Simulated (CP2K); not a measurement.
**CH5F2NSi (SMILES CN[SiH](F)F): a first try and a second**

Aim: the energy of CH5F2NSi at AM1.

Program for the calculation: CP2K 2026.2.

4 further runs of the same task are left out: 4 set aside as unsound or not needed.

## (1) The structure to begin with

CH5F2NSi has 10 atoms, charge 0, and is taken as a singlet. As SMILES, `CN[SiH](F)F`. The coordinates come from a GFN2-xTB relaxation. This is one conformer, not always the lowest.

Bond lengths: C1–N2 1.447 Å, N2–Si3 1.700 Å, Si3–F4 1.596 Å, Si3–F5 1.596 Å, C1–H6 1.091 Å, C1–H7 1.087 Å, C1–H8 1.095 Å, N2–H9 1.009 Å, Si3–H10 1.445 Å. Some angles: C1–N2–Si3 125.2°, N2–Si3–F4 107.6°, N2–Si3–F5 105.6°, F4–Si3–F5 105.8°, C1–N2–H9 112.2°, Si3–N2–H9 117.7°, N2–C1–H6 109.7°, N2–C1–H7 108.9°, N2–C1–H8 112.4°, N2–Si3–H10 122.3°.

## (2) Try one

calc.inp

```
&global
    project_name calc
    run_type FREQ
    print_level MEDIUM
&end

&force_eval
    method QS
    &dft
        &qs
            method AM1
            eps_default 1.0E-10
            &se
                &coulomb
                    cutoff [angstrom] 50
                    rc_range [angstrom] 0
                &end
                &exchange
                    cutoff [angstrom] 50
                    rc_range [angstrom] 0
                &end
            &end
        &end
        &poisson
            periodic NONE
            poisson_solver ANALYTIC
        &end
        &scf
            scf_guess ATOMIC
            eps_scf 1.0E-07
            max_scf 100
            &diagonalization
                algorithm STANDARD
            &end
            &mixing
                method DIRECT_P_MIXING
                alpha 0.4
            &end
        &end
        &print
            &moments
                periodic F
                reference COM
                max_moment 1
            &end
            &mo ON
                energies T
                occupation_numbers T
                ndigits 6
                &each
                    qs_scf 0
                &end
                add_last NUMERIC
            &end
            &hirshfeld OFF
            &end
        &end
    &end
    &subsys
        &cell
            abc 16.4 14.4 15.1
            periodic NONE
        &end
        &coord
            SCALED T
            C    0.39486311   0.50703125   0.45537517
            N    0.48281494   0.49963194   0.45313146
            Si   0.54440152   0.49426389   0.54358576
            F    0.52662165   0.58405903   0.60247914
            F    0.63499238   0.50672083   0.50678642
            H    0.37351372   0.54424375   0.39686457
            H    0.37711860   0.54595694   0.51400166
            H    0.36500762   0.43908611   0.45746192
            H    0.50297409   0.47002361   0.39663212
            H    0.54402470   0.41594097   0.60336788
        &end
    &end
&end
```

Launch:

```sh
$ OMP_NUM_THREADS=1 cp2k.psmp calc.inp > calc.out
```

Log:

```text
*******************************************************************************
 *   ___                                                                       *
 *  /   \                                                                      *
 * [ABORT]                                                                     *
 *  \___/                   invalid value for enumeration:FREQ                 *
 *    |                                                                        *
 *  O/|                                                                        *
 * /| |                                                                        *
 * / \                                     input/input_enumeration_types.F:215 *
 *******************************************************************************

 ===== Routine Calling Stack =====

            4 val_create_parsing
            3 section_vals_parse
            2 section_vals_parse
            1 read_input
```

Run time: 0.8 s. Hardware: 1 thread of Intel Xeon 6975P-C (Granite Rapids), shared host; peak memory 0.16 GiB.

## (3) What went wrong

The program refused the input.

The telling line is `\___/                   invalid value for enumeration:FREQ`. Cause: unknown run type.

## (4) Second attempt

calc.inp

```
&GLOBAL
  PROJECT_NAME calc
  RUN_TYPE ENERGY
  PRINT_LEVEL MEDIUM
&END GLOBAL

&FORCE_EVAL
  METHOD Quickstep
  &DFT
    CHARGE 0
    MULTIPLICITY 1
    &QS
      METHOD AM1
      EPS_DEFAULT 1.0E-10
      &SE
        &COULOMB
          CUTOFF [angstrom] 50
          RC_RANGE [angstrom] 0
        &END COULOMB
        &EXCHANGE
          CUTOFF [angstrom] 50
          RC_RANGE [angstrom] 0
        &END EXCHANGE
      &END SE
    &END QS
    &POISSON
      PERIODIC NONE
      POISSON_SOLVER ANALYTIC
    &END POISSON
    &SCF
      SCF_GUESS ATOMIC
      EPS_SCF 1.0E-07
      MAX_SCF 100
      &DIAGONALIZATION
        ALGORITHM STANDARD
      &END DIAGONALIZATION
      &MIXING
        METHOD DIRECT_P_MIXING
        ALPHA 0.4
      &END MIXING
    &END SCF
    &PRINT
      &MOMENTS
        PERIODIC F
        REFERENCE COM
        MAX_MOMENT 1
      &END MOMENTS
      &MO ON
        ENERGIES T
        OCCUPATION_NUMBERS T
        NDIGITS 6
        &EACH
          QS_SCF 0
        &END EACH
        ADD_LAST NUMERIC
      &END MO
      &HIRSHFELD OFF
      &END HIRSHFELD
    &END PRINT
  &END DFT
  &SUBSYS
    &CELL
      ABC [angstrom] 16.4 14.4 15.1
      PERIODIC NONE
    &END CELL
    &COORD
      SCALED T
      C    0.39486311   0.50703125   0.45537517
      N    0.48281494   0.49963194   0.45313146
      Si   0.54440152   0.49426389   0.54358576
      F    0.52662165   0.58405903   0.60247914
      F    0.63499238   0.50672083   0.50678642
      H    0.37351372   0.54424375   0.39686457
      H    0.37711860   0.54595694   0.51400166
      H    0.36500762   0.43908611   0.45746192
      H    0.50297409   0.47002361   0.39663212
      H    0.54402470   0.41594097   0.60336788
    &END COORD
  &END SUBSYS
&END FORCE_EVAL
```

Launch:

```sh
$ OMP_NUM_THREADS=1 cp2k.psmp calc.inp > calc.out
```

Log:

```text
CP2K| version string:                                       CP2K version 2026.2
[...]
 GLOBAL| Method name                                                        CP2K
[...]
 GLOBAL| Run type                                                         ENERGY
[...]
                             - Atoms:                                         10
[...]
                             - Spherical basis functions:                     25
[...]
 Number of electrons:                                                         32
[...]
     1 P_Mix/Diag. 0.40E+00    0.0     0.77900972       -47.1954699318 -4.72E+01
[...]
    21 DIIS/Diag.  0.60E-07    0.0     0.00000008       -53.7503701984 -7.11E-15
  *** SCF run converged in    21 steps ***
  Core-core repulsion energy [eV]:                           2408.84150123429390
  Core Hamiltonian energy [eV]:                             -2448.98839110278095
  Two-electron integral energy [eV]:                        -2844.95013206471322
  Electronic energy [eV]:                                   -3871.46345713513756
  Total energy [eV]:                                        -1462.62195590084389
  Atomic reference energy [eV]:                              1453.73452709198659
  Heat of formation [kcal/mol]:                              -204.94899338732156
[...]
 SE_DIPOLE| Moment [Debye]          1.80992909       1.91824721       0.92871640
 SE_DIPOLE| Derivative [a.u.]       0.00000000       0.00000000       0.00000000
 ENERGY| Total FORCE_EVAL ( QS ) energy [hartree]            -53.750370198406522
[...]
```

Wall time 0.9 s (1 thread of Intel Xeon 6975P-C (Granite Rapids), shared host); peak memory 0.19 GiB.

## (5) Outcome

Level: AM1.

| quantity | value |
| --- | --- |
| total energy | -53.75037 Eh |
| dipole moment | 2.80 D |
| HOMO energy | -9.95 eV |
| heat of formation | -204.9 kcal/mol |
